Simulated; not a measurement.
**BH3O3 (SMILES OB(O)O): B3LYP/6-31G(d) (spherical functions)**

What is the vertical singlet–triplet gap of BH3O3 at B3LYP/6-31G* (spherical functions)? 

The results are computed with an electronic-structure code.

13 further runs of the same task are left out: 13 set aside as unsound or not needed.

## Step 1: Starting point

The species is BH3O3 (7 atoms), meant as a singlet with charge 0. As SMILES, `OB(O)O`. The coordinates come from a PBE0-D4/def2-TZVP relaxation.

Bond lengths: O1–B2 1.366 Å, B2–O3 1.366 Å, B2–O4 1.366 Å, O1–H5 0.960 Å, O3–H6 0.960 Å, O4–H7 0.959 Å. Angles: O1–B2–O3 120.0°, O1–B2–O4 120.0°, O3–B2–O4 120.0°, B2–O1–H5 112.2°, B2–O3–H6 112.2°, B2–O4–H7 112.2°.

## Step 2: A single-point energy at B3LYP/6-31G(d) (spherical functions)

Contents of job.yaml:

```yaml
crystal:
  periodic: [false, false, false]
  atoms:
    - {symbol: O, position_ang: [-1.329950, -0.251650, 0.184550]}
    - {symbol: B, position_ang: [-0.000000, 0.000000, -0.000010]}
    - {symbol: O, position_ang: [0.430260, 1.279290, -0.210830]}
    - {symbol: O, position_ang: [0.899670, -1.027640, 0.026210]}
    - {symbol: H, position_ang: [-1.506600, -1.184610, 0.322580]}
    - {symbol: H, position_ang: [-0.292710, 1.910130, -0.207270]}
    - {symbol: H, position_ang: [1.799320, -0.725540, -0.115220]}
basis:
  gaussian:
    orbitals: 6-31G_st_-spherical.json
magnetization:
  spin_polarized: false
  initial_magnetization: 0
hamiltonian:
  xc: {name: B3LYP}
accuracy: high
output: {orbitals: {seedname: orbitals}}
```

The basis set 6-31G* is read from a file made from the Basis Set Exchange's data (not shown).

Command:

```bash
$ dft run job.yaml --threads 1 --pin off --max-ram 2610MiB --events-out events.jsonl --progress --plain --runs-dir runs
```

The program printed:

```text
Warning: RAYON_NUM_THREADS=1 ignored (pool sized by the plan → 1); use --threads N
Functional definition: B3LYP
  name "B3LYP"
  parameter a0 = 0.2
  parameter ax = 0.72
  parameter ac = 0.81
  exchange = (1 - a0 - ax)*slater_x + ax*b88_x + a0*exact_x
  correlation = (1 - ac)*vwn_rpa_c + ac*lyp_c
1397 factors; integrals over basis functions are off by at most 3.1e-9 eV
mean field evaluation 1: about -6861.4319 eV, gradient 7.2e1 eV
mean field evaluation 2: about -6853.7993 eV, gradient 9.8e1 eV
mean field evaluation 4: about -6870.0722 eV, gradient 1.1e0 eV
mean field evaluation 8: about -6870.0732 eV, gradient 1.0e-2 eV
mean field evaluation 16: about -6870.0732 eV, gradient 1.6e-6 eV
mean field -6870.07316074 eV, -252.4705319543 hartree, gradient 1.9e-8 eV, S^2 0.000000; 0 other end points of the search recorded, 0 dependent functions left out
reference -6870.07318966 eV, -252.4705330170 hartree; 16, 16 occupied and 46, 46 virtual orbitals, 1397 factors
Total energy: -6870.07318966 eV, -252.4705330170 hartree
```

Wall time 2.9 s (1 thread of Arm Neoverse V2, shared host); peak memory 0.17 GiB.

## Step 3: The triplet at the same level

Edit job.yaml of step 2 so:

```diff
@@ -11,9 +11,5 @@
 basis:
-  gaussian:
-    orbitals: 6-31G_st_-spherical.json
-magnetization:
-  spin_polarized: false
-  initial_magnetization: 0
-hamiltonian:
-  xc: {name: B3LYP}
+  gaussian: {orbitals: 6-31G_st_-spherical.json}
+magnetization: {spin_polarized: true, initial_magnetization: 2}
+hamiltonian: {xc: {name: B3LYP}}
 accuracy: high
```

The basis set 6-31G* is read from a file made from the Basis Set Exchange's data (not shown).

Command:

```bash
$ dft run job.yaml --threads 1 --pin off --max-ram 2610MiB --events-out events.jsonl --progress --plain --runs-dir runs
```

The program printed, shortened:

```text
Warning: RAYON_NUM_THREADS=1 ignored (pool sized by the plan → 1); use --threads N
[... 2 set-up lines as earlier in the session ...]
[...]
1397 factors; integrals over basis functions are off by at most 3.1e-9 eV
[...]
mean field -6861.28251052 eV, -252.1474815172 hartree, gradient 4.0e-8 eV, S^2 2.007648; 8 other end points of the search recorded, 0 dependent functions left out
reference -6861.28254255 eV, -252.1474826944 hartree; 17, 15 occupied and 45, 47 virtual orbitals, 1397 factors
Total energy: -6861.28254255 eV, -252.1474826944 hartree
```

Run time: 32 s. Hardware: 1 thread of Arm Neoverse V2, shared host; peak memory 0.25 GiB.

## Step 4: Outcome

Level: B3LYP/6-31G* (spherical functions).

| quantity | value |
| --- | --- |
| singlet: total energy | -252.47053 Eh |
| singlet: HOMO energy | -8.47 eV |
| singlet: LUMO energy | 1.79 eV |
| singlet: HOMO–LUMO gap | 10.25 eV |
| triplet: total energy | -252.14748 Eh |
| triplet: HOMO energy (highest over α and β) | -0.49 eV |
| triplet: ⟨S²⟩ | 2.008 |
| vertical energy of the triplet above the singlet | 8.791 eV |

**Reading.** At this shape the triplet lies 8.79 eV (848 kJ/mol) above the singlet.
